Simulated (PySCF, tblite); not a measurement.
# C6H14BP: geometry, infrared bands and NMR shifts

Aim: predict the infrared bands and NMR shifts of C6H14BP (`CB(C)P(C)C1CC1`).

Computed with tblite 0.8.0 and PySCF 2.14.0, with density-fitted response routines of our own, on a single molecule in the gas phase. Atoms are numbered from 0 throughout.

**1. The starting structure**

22 atoms, charge 0, multiplicity 1; geometry from: force field or distance geometry start.

Bonds of the start (Å): C0–B1 1.60, B1–C2 1.59, B1–P3 1.94, P3–C4 1.88, P3–C5 1.87, C5–C6 1.52, C6–C7 1.52, C7–C5 1.51, C0–H8 1.11, C0–H9 1.10, C0–H10 1.10, C2–H11 1.12, C2–H12 1.10, C2–H13 1.12, C4–H14 1.10, C4–H15 1.12, C4–H16 1.11, C5–H17 1.11, C6–H18 1.12, C6–H19 1.10, C7–H20 1.12, C7–H21 1.11.

**2. Optimising the geometry with GFN2-xTB**

What the job is given:

```
{"job": {"kind": "relax", "xc": "GFN2-xTB", "basis": "xTB"}, "charge": 0, "multiplicity": 1}
C      2.839700    -0.619400    -0.397000
B      1.417900     0.100300    -0.207300
C      1.360800     1.454200     0.629300
P     -0.141200    -0.606500    -1.124000
C     -0.218900    -2.207300    -0.137100
C     -1.451400     0.250400    -0.094500
C     -1.962600     1.541500    -0.712800
C     -2.806900     0.284000    -0.748400
H      2.728000    -1.511800    -1.045500
H      3.537200     0.091200    -0.865000
H      3.224500    -0.933000     0.589500
H      0.686400     1.328300     1.508500
H      2.358700     1.745600     0.989400
H      0.959100     2.263200    -0.027500
H      0.603400    -2.866900    -0.462000
H     -0.132700    -2.010800     0.957800
H     -1.184700    -2.705800    -0.342400
H     -1.458700     0.191800     1.017600
H     -2.307000     2.296000     0.035700
H     -1.511200     1.821200    -1.680300
H     -3.671000     0.295300    -0.039400
H     -2.879700    -0.182100    -1.758600
```

Run with:

```bash
$ OMP_NUM_THREADS=1 python probes_run.py task.json out
```

One launch serves the whole session: the jobs run in the order shown.

The log of the run:

```text
step      E/eV     max force
  0    -644.07587    1.510
  1    -644.26595    1.086
  2    -644.41881    0.502
  3    -644.43314    0.348
  4    -644.45507    0.269
  5    -644.46248    0.240
  6    -644.46996    0.157
  7    -644.47257    0.113
  8    -644.47428    0.102
  9    -644.47543    0.085
 10    -644.47665    0.101
 11    -644.47789    0.089
 12    -644.47906    0.068
 13    -644.48000    0.087
 14    -644.48081    0.076
 15    -644.48162    0.055
 16    -644.48233    0.051
 17    -644.48280    0.049
 18    -644.48304    0.040
 19    -644.48321    0.029
 20    -644.48338    0.030
 21    -644.48359    0.037
 22    -644.48384    0.047
 23    -644.48413    0.045
 24    -644.48449    0.053
 25    -644.48495    0.061
 26    -644.48550    0.070
 27    -644.48603    0.054
 28    -644.48649    0.054
 29    -644.48695    0.064
 30    -644.48751    0.075
 31    -644.48819    0.074
 32    -644.48885    0.052
 33    -644.48933    0.046
 34    -644.48966    0.045
 35    -644.49000    0.046
 36    -644.49042    0.048
 37    -644.49085    0.046
 38    -644.49125    0.055
 39    -644.49170    0.065
 40    -644.49230    0.069
 41    -644.49307    0.080
 42    -644.49380    0.073
 43    -644.49425    0.038
 44    -644.49448    0.036
 45    -644.49469    0.040
 46    -644.49494    0.048
 47    -644.49520    0.048
 48    -644.49546    0.042
 49    -644.49573    0.052
 50    -644.49607    0.067
 51    -644.49646    0.064
 52    -644.49683    0.059
 53    -644.49717    0.041
 54    -644.49758    0.062
 55    -644.49817    0.096
 56    -644.49894    0.101
 57    -644.49978    0.093
 58    -644.50053    0.059
 59    -644.50116    0.066
 60    -644.50166    0.059
 61    -644.50201    0.036
 62    -644.50219    0.022
 63    -644.50235    0.030
 64    -644.50253    0.035
 65    -644.50273    0.037
 66    -644.50290    0.032
 67    -644.50300    0.025
 68    -644.50308    0.023
 69    -644.50316    0.025
 70    -644.50324    0.028
 71    -644.50333    0.028
 72    -644.50344    0.033
 73    -644.50357    0.035
 74    -644.50371    0.037
 75    -644.50385    0.029
 76    -644.50396    0.018
 77    -644.50404    0.018
 78    -644.50410    0.018
 79    -644.50416    0.021
 80    -644.50424    0.021
 81    -644.50436    0.027
 82    -644.50450    0.031
 83    -644.50463    0.028
 84    -644.50472    0.024
 85    -644.50481    0.018
 86    -644.50489    0.022
 87    -644.50497    0.023
 88    -644.50506    0.023
 89    -644.50515    0.020
 90    -644.50527    0.021
 91    -644.50539    0.027
 92    -644.50550    0.024
 93    -644.50558    0.016
 94    -644.50562    0.012
 95    -644.50565    0.013
 96    -644.50568    0.014
 97    -644.50572    0.013
 98    -644.50576    0.012
 99    -644.50583    0.015
100    -644.50589    0.018
101    -644.50595    0.017
102    -644.50599    0.014
103    -644.50603    0.013
104    -644.50607    0.012
105    -644.50611    0.016
106    -644.50615    0.018
107    -644.50620    0.015
108    -644.50625    0.012
109    -644.50630    0.011
110    -644.50632    0.009
```

The steps of the relaxation: (not every step is listed)

| step | energy from step 0 (eV) | largest force (eV/Å) |
| --- | --- | --- |
| 0 | 0.0000 | 1.5097 |
| 1 | -0.1901 | 1.0858 |
| 2 | -0.3429 | 0.5018 |
| 3 | -0.3573 | 0.3476 |
| 4 | -0.3792 | 0.2693 |
| 5 | -0.3866 | 0.2402 |
| 6 | -0.3941 | 0.1572 |
| 7 | -0.3967 | 0.1129 |
| 8 | -0.3984 | 0.1016 |
| 17 | -0.4069 | 0.0492 |
| 26 | -0.4096 | 0.0699 |
| 35 | -0.4141 | 0.0461 |
| 44 | -0.4186 | 0.0356 |
| 53 | -0.4213 | 0.0407 |
| 62 | -0.4263 | 0.0220 |
| 71 | -0.4275 | 0.0276 |
| 80 | -0.4284 | 0.0214 |
| 89 | -0.4293 | 0.0204 |
| 98 | -0.4299 | 0.0119 |
| 105 | -0.4302 | 0.0164 |
| 106 | -0.4303 | 0.0178 |
| 107 | -0.4303 | 0.0151 |
| 108 | -0.4304 | 0.0117 |
| 109 | -0.4304 | 0.0114 |
| 110 | -0.4304 | 0.0088 |

Distances of close pairs at the start and the end, largest changes first:

| bond | before (Å) | after (Å) | change (Å) |
| --- | --- | --- | --- |
| B1–P3 | 1.942 | 1.893 | -0.048 |
| C7–H20 | 1.118 | 1.080 | -0.038 |
| C6–H18 | 1.117 | 1.080 | -0.037 |
| C7–H21 | 1.115 | 1.080 | -0.035 |
| P3–C5 | 1.874 | 1.843 | -0.031 |
| C0–B1 | 1.605 | 1.577 | -0.028 |
| C2–H13 | 1.117 | 1.089 | -0.028 |
| C5–H17 | 1.114 | 1.087 | -0.027 |

The next job starts from the end point, and lists it.

**3. Infrared spectrum with GFN2-xTB**

What the job is given:

```
{"job": {"kind": "ir", "xc": "GFN2-xTB", "basis": "xTB"}, "charge": 0, "multiplicity": 1}
C      2.780206    -0.712292    -0.122501
B      1.457831     0.144541    -0.178044
C      1.452888     1.623991     0.368999
P     -0.086315    -0.530171    -1.041239
C     -0.219094    -2.260362    -0.372025
C     -1.441624     0.245458    -0.062600
C     -2.043118     1.528798    -0.554251
C     -2.829608     0.262354    -0.635325
H      2.727411    -1.655811    -0.661899
H      3.632516    -0.155693    -0.510794
H      3.025866    -0.945895     0.914231
H      0.880288     1.676091     1.296433
H      2.443071     2.021531     0.582381
H      0.955426     2.305978    -0.319301
H      0.588756    -2.864546    -0.777115
H     -0.168795    -2.269972     0.715681
H     -1.167746    -2.686611    -0.692120
H     -1.359555     0.121951     1.013816
H     -2.329841     2.274125     0.173125
H     -1.664340     1.943073    -1.477015
H     -3.663484     0.125847     0.037422
H     -2.981151    -0.172998    -1.611749
```

The log of the run:

```text
mode    cm-1     km/mol
  1     -51.5      1.18
  2      42.1      0.53
  3      48.2      0.49
  4      73.7      1.37
  5     108.9      1.17
  6     136.0      3.46
  7     161.5      1.41
  8     180.7      0.20
  9     254.0      0.06
 10     257.5      0.40
 11     291.5      0.62
 12     343.5      1.44
 13     365.5      2.35
 14     523.1     10.30
 15     657.8      8.45
 16     719.7      0.27
 17     727.7     28.44
 18     806.1      0.37
 19     817.4     17.40
 20     831.5      2.99
 21     857.4     75.03
 22     864.2     18.62
 23     880.9     23.89
 24     891.3     29.61
 25     965.8      1.42
 26     994.0      9.60
 27    1031.7     16.34
 28    1066.5     17.78
 29    1069.6     14.69
 30    1073.3    162.39
 31    1091.8      0.06
 32    1132.0    104.04
 33    1154.0      0.07
 34    1220.2     17.85
 35    1314.4      2.39
 36    1328.3      0.53
 37    1384.2     35.19
 38    1390.9     12.05
 39    1435.4      0.02
 40    1450.5      2.68
 41    1459.0      4.36
 42    1479.5      0.23
 43    1482.2      1.33
 44    1486.1      1.28
 45    1487.0      1.48
 46    1496.7      2.99
 47    2976.5     14.12
 48    2986.6     14.60
 49    2989.2      3.58
 50    2992.6     44.61
 51    3009.4     18.46
 52    3012.6      6.17
 53    3017.6     48.73
 54    3024.0      1.64
 55    3026.1     37.36
 56    3029.8     38.83
 57    3076.3     21.90
 58    3078.0     20.31
 59    3081.9     16.66
 60    3097.6     58.61
```

The strongest bands and the atoms that carry them (share of the mass-weighted mode):

| cm⁻¹ | km/mol | atoms |
| --- | --- | --- |
| 857 | 75.0 | H9 20 %, B1 16 %, H13 15 % |
| 1073 | 162.4 | B1 43 %, H12 12 % |
| 1132 | 104.0 | B1 67 %, C0 11 % |
| 2993 | 44.6 | H10 63 %, H9 16 % |
| 3018 | 48.7 | H13 70 %, H12 13 % |
| 3026 | 37.4 | H12 74 %, H13 14 % |
| 3030 | 38.8 | H8 61 %, H14 26 % |
| 3098 | 58.6 | H21 36 %, H19 21 %, H20 18 %, H18 15 % |

**4. NMR shieldings: PBE0/pcSseg-1**

Same as in step 3 but for these lines:

```diff
@@ -1,2 +1,2 @@
-{"job": {"kind": "ir", "xc": "GFN2-xTB", "basis": "xTB"}, "charge": 0, "multiplicity": 1}
+{"job": {"kind": "nmr", "xc": "PBE0", "basis": "pcSseg-1"}, "charge": 0, "multiplicity": 1}
 C      2.780206    -0.712292    -0.122501
```

Level: GIAO PBE0/pcSseg-1 NMR shielding, non-relativistic, gas phase.

The log of the run:

```text
coarse grid: 17912 points
cycle   1  E = -602.6260184874  dE =  7.533e-01  |g| = 5.282e-01  |ddm| = 4.070e+00
cycle   2  E = -602.6153707749  dE =  1.065e-02  |g| = 5.739e-01  |ddm| = 9.748e-01
cycle   3  E = -602.7017844490  dE = -8.641e-02  |g| = 3.782e-02  |ddm| = 5.182e-01
cycle   4  E = -602.7020556316  dE = -2.712e-04  |g| = 2.347e-02  |ddm| = 8.790e-02
cycle   5  E = -602.7022032608  dE = -1.476e-04  |g| = 3.796e-03  |ddm| = 3.240e-02
cycle   6  E = -602.7022060380  dE = -2.777e-06  |g| = 1.842e-03  |ddm| = 5.709e-03
final grid: 165592 points
cycle   7  E = -602.7475814862  dE = -4.867e-05  |g| = 1.085e-02  |ddm| = 4.224e-02
cycle   8  E = -602.7475698517  dE =  1.163e-05  |g| = 1.284e-02  |ddm| = 1.979e-02
cycle   9  E = -602.7476118870  dE = -4.204e-05  |g| = 4.273e-04  |ddm| = 1.139e-02
cycle  10  E = -602.7476119338  dE = -4.682e-08  |g| = 1.825e-04  |ddm| = 1.005e-03
cycle  11  E = -602.7476119431  dE = -9.289e-09  |g| = 3.675e-05  |ddm| = 2.949e-04
cycle  12  E = -602.7476119434  dE = -3.001e-10  |g| = 1.181e-05  |ddm| = 4.699e-05
converged SCF energy = -602.7476119434

GIAO shielding tensors (ppm)
atom      isotropic    diamagn.    paramagn.     s11        s22        s33       span
  0 C      171.697     252.831     -81.134    149.983    179.149    185.959     35.976
  1 B        2.940     192.437    -189.497    -73.387    -38.141    120.349    193.736
  2 C      171.424     254.405     -82.981    151.421    177.395    185.456     34.034
  3 P      369.610     970.278    -600.667    295.982    366.056    446.793    150.811
  4 C      179.232     253.908     -74.676    163.082    186.626    187.989     24.907
  5 C      176.134     252.129     -75.995    141.215    168.645    218.542     77.328
  6 C      180.062     253.040     -72.978    149.655    178.519    212.012     62.358
  7 C      179.647     256.800     -77.153    144.060    178.754    216.128     72.067
  8 H       30.262      32.289      -2.027     25.392     31.374     34.020      8.628
  9 H       30.672      29.650       1.022     26.460     28.855     36.702     10.242
 10 H       30.884      30.708       0.176     27.538     28.934     36.181      8.643
 11 H       30.751      33.455      -2.704     25.996     31.592     34.666      8.670
 12 H       30.585      31.125      -0.540     26.252     29.190     36.313     10.061
 13 H       30.147      33.246      -3.100     24.680     31.721     34.040      9.360
 14 H       30.315      31.671      -1.356     25.054     28.096     37.795     12.741
 15 H       30.323      33.129      -2.806     26.010     28.378     36.582     10.572
 16 H       30.363      31.430      -1.067     24.869     29.134     37.084     12.214
 17 H       30.987      34.782      -3.795     24.476     28.985     39.501     15.025
 18 H       30.896      31.364      -0.468     25.790     26.011     40.887     15.097
 19 H       31.206      32.248      -1.042     25.981     28.226     39.413     13.432
 20 H       30.981      31.416      -0.435     25.117     26.479     41.346     16.229
 21 H       31.414      32.354      -0.941     25.450     28.621     40.170     14.720
```

Run time: 2.1 min. Hardware: 1 thread, shared host.

The references, computed at this level on geometries of the same kind, shield at (ppm): ¹H TMS 31.72, ¹³C TMS 186.9, ³¹P H3PO4 318.4, ¹¹B BF3·OEt2 100.1. Their shielding less the atom's gives the shift. The references are single molecules in the gas phase. Atoms listed in one row are averaged.

| atoms | environment | σ (ppm) | δ (ppm) | δ scaled to CDCl3 |
| --- | --- | --- | --- | --- |
| C0, C2 | methyl carbon bonded to B | 171.6 | 15.4 | 13.1 |
| C5 | three-membered-ring carbon | 176.1 | 10.8 | 8.6 |
| C4 | methyl carbon bonded to P | 179.2 | 7.7 | 5.6 |
| C6, C7 | three-membered-ring carbon | 179.9 | 7.1 | 5.0 |
| H14, H15, H16 | hydrogen on a methyl carbon bonded to P | 30.33 | 1.38 | 1.41 |
| H8, H9, H10, H11, H12, H13 | hydrogen on a methyl carbon bonded to B | 30.55 | 1.17 | 1.21 |
| H18, H20 | hydrogen on a three-membered-ring carbon | 30.94 | 0.78 | 0.84 |
| H17 | hydrogen on a three-membered-ring carbon | 30.99 | 0.73 | 0.79 |
| H19, H21 | hydrogen on a three-membered-ring carbon | 31.31 | 0.41 | 0.49 |
| B1 | boron bonded to 2 C, P | 2.9 | 97.1 | – |
| P3 | phosphorus bonded to 2 C, B | 369.6 | -51.2 | – |

The scaled column applies a straight-line fit of computed shieldings to shifts measured in CDCl3 (root-mean-square error 0.16 ppm for H, 1.9 ppm for C).

Charges from the same density, by scheme (e):

| atoms | Mulliken | IAO | Hirshfeld | ESP fit |
| --- | --- | --- | --- | --- |
| C0, C2 | -0.50 | -0.57 | -0.20 | -0.79 |
| B1 | 0.31 | 0.12 | 0.14 | 0.79 |
| P3 | 0.14 | 0.39 | 0.09 | -0.41 |
| C4 | -0.47 | -0.59 | -0.16 | -0.27 |
| C5 | -0.48 | -0.32 | -0.08 | 0.19 |
| C6, C7 | -0.19 | -0.29 | -0.09 | -0.35 |

Mayer bond orders: C0–B1 1.06, B1–C2 1.05, B1–P3 1.07, P3–C4 0.99, P3–C5 0.94, C5–C6 0.94, C6–C7 0.99, C7–C5 0.94.

Ring of atoms C5, C6, C7: NICS(0) -43.8, NICS(1) -8.5, NICS(1)zz -22.5 ppm.

In rings of three or four atoms NICS is ruled by the nearby σ bonds, so it says little on aromaticity.

The fields below are evaluated on a grid from the run's orbitals.

Frontier orbitals at PBE0/pcSseg-1, with the share of their density that lies nearest to each atom:

| orbital | energy (eV) | lies on |
| --- | --- | --- |
| HOMO | -6.38 | P3 59 %; B1 14 % |
| LUMO | -0.84 | B1 52 %; P3 11 % |

ELF in a plane through or near 9 of the atoms.

Values, 10 rows by 14 columns:
```
0.00 0.00 0.00 0.00 0.00 0.00 0.00 0.00 0.00 0.00 0.00 0.00 0.00 0.00
0.00 0.00 0.00 0.00 0.00 0.01 0.00 0.00 0.00 0.00 0.00 0.00 0.00 0.00
0.00 0.00 0.00 0.10 0.98 0.80 0.60 0.48 0.00 0.06 0.18 0.01 0.00 0.00
0.00 0.00 0.00 0.01 0.77 0.69 0.67 0.38 0.06 0.81 0.97 0.22 0.00 0.00
0.00 0.00 0.45 0.66 0.42 0.37 0.58 0.06 0.72 0.42 0.75 0.21 0.01 0.00
0.00 0.00 0.17 0.58 0.28 0.63 0.93 0.53 0.71 0.85 0.46 0.74 0.06 0.00
0.00 0.00 0.06 0.79 0.83 0.02 0.65 0.83 0.12 0.30 0.40 0.16 0.01 0.00
0.00 0.00 0.00 0.04 0.01 0.94 0.83 0.87 0.98 0.01 0.01 0.00 0.00 0.00
0.00 0.00 0.00 0.00 0.00 0.63 0.35 0.66 0.96 0.01 0.00 0.00 0.00 0.00
0.00 0.00 0.00 0.00 0.00 0.00 0.00 0.00 0.00 0.00 0.00 0.00 0.00 0.00
```
The map spans 12.4 Å across and 11.0 Å up, centred on the molecule. Atoms in the plane (x, y in Å): C0 (-2.9, -0.2), B1 (-1.4, 0.4), C2 (-1.2, 1.9), C4 (-0.2, -2.3), C6 (2.3, 1.1), C7 (2.9, -0.3), H12 (-2.1, 2.5), H14 (-1.1, -2.8), H16 (0.7, -2.9).

log10 of the density (e/Å³) in the same plane.

Values, 10 rows by 14 columns:
```
-4.0 -4.0 -4.0 -4.0 -4.0 -4.0 -4.0 -4.0 -4.0 -4.0 -4.0 -4.0 -4.0 -4.0
-4.0 -4.0 -4.0 -3.9 -3.1 -2.8 -2.8 -3.3 -4.0 -4.0 -4.0 -4.0 -4.0 -4.0
-4.0 -4.0 -3.9 -2.4 -1.1 -0.8 -0.9 -1.5 -2.6 -2.2 -2.1 -2.9 -4.0 -4.0
-4.0 -4.0 -2.9 -2.0 -0.7  0.2  0.2 -1.0 -1.5 -0.3 -0.3 -1.7 -3.3 -4.0
-4.0 -3.0 -1.4 -0.6 -0.5  0.0 -0.3 -1.1 -0.3  0.3  0.0 -1.2 -2.6 -4.0
-4.0 -2.8 -1.2  0.1  0.4 -0.2 -0.2 -0.2  0.2  0.2  1.7 -0.4 -2.1 -3.6
-4.0 -3.3 -1.9 -0.7 -0.6 -1.3 -0.3 -0.1 -0.9 -1.0 -0.7 -1.3 -2.5 -4.0
-4.0 -4.0 -3.2 -2.4 -2.1 -0.8  0.3  0.3 -0.4 -2.2 -2.6 -2.9 -3.9 -4.0
-4.0 -4.0 -4.0 -4.0 -3.0 -1.7 -1.3 -1.1 -1.3 -2.8 -4.0 -4.0 -4.0 -4.0
-4.0 -4.0 -4.0 -4.0 -4.0 -3.7 -3.2 -3.1 -3.4 -4.0 -4.0 -4.0 -4.0 -4.0
```
The map spans 12.4 Å across and 11.0 Å up, centred on the molecule. Atoms in the plane (x, y in Å): C0 (-2.9, -0.2), B1 (-1.4, 0.4), C2 (-1.2, 1.9), C4 (-0.2, -2.3), C6 (2.3, 1.1), C7 (2.9, -0.3), H12 (-2.1, 2.5), H14 (-1.1, -2.8), H16 (0.7, -2.9).

On the surface of density 0.002 e/bohr³ the electrostatic potential runs from -1.09 V near P3 to 0.72 V near H17.

**5. Results**

```
                                   quantity                             value
  strongest single infrared mode (GFN2-xTB)             1073 cm⁻¹, 162 km/mol
               zero-point energy (GFN2-xTB)                    116.1 kcal/mol
     ¹³C shifts against TMS (PBE0/pcSseg-1)          15.4, 10.8, 7.7, 7.1 ppm
      ¹H shifts against TMS (PBE0/pcSseg-1)  1.38, 1.17, 0.78, 0.73, 0.41 ppm
¹¹B shifts against BF3·OEt2 (PBE0/pcSseg-1)                          97.1 ppm
   ³¹P shifts against H3PO4 (PBE0/pcSseg-1)                         -51.2 ppm
      surface potential, least and greatest                -1.09 V and 0.72 V
```

Relaxing lowered the energy by 0.430 eV in 110 steps; the bonded pair that moved most is B1–P3, from 1.942 to 1.893 Å. The lowest mode is imaginary (52i cm⁻¹), so the xTB geometry is not a minimum. GFN2-xTB is a fitted tight-binding method: band positions and strengths are rough. Its intensities can rank the bands wrongly. At PBE0/pcSseg-1: The largest span, 194 ppm, is at B1, where the paramagnetic term is -189 ppm. At PBE0/pcSseg-1, counted by nearest atom on the grid, the HOMO lies on P3 59 %; B1 14 %, the LUMO on B1 52 %; P3 11 %.
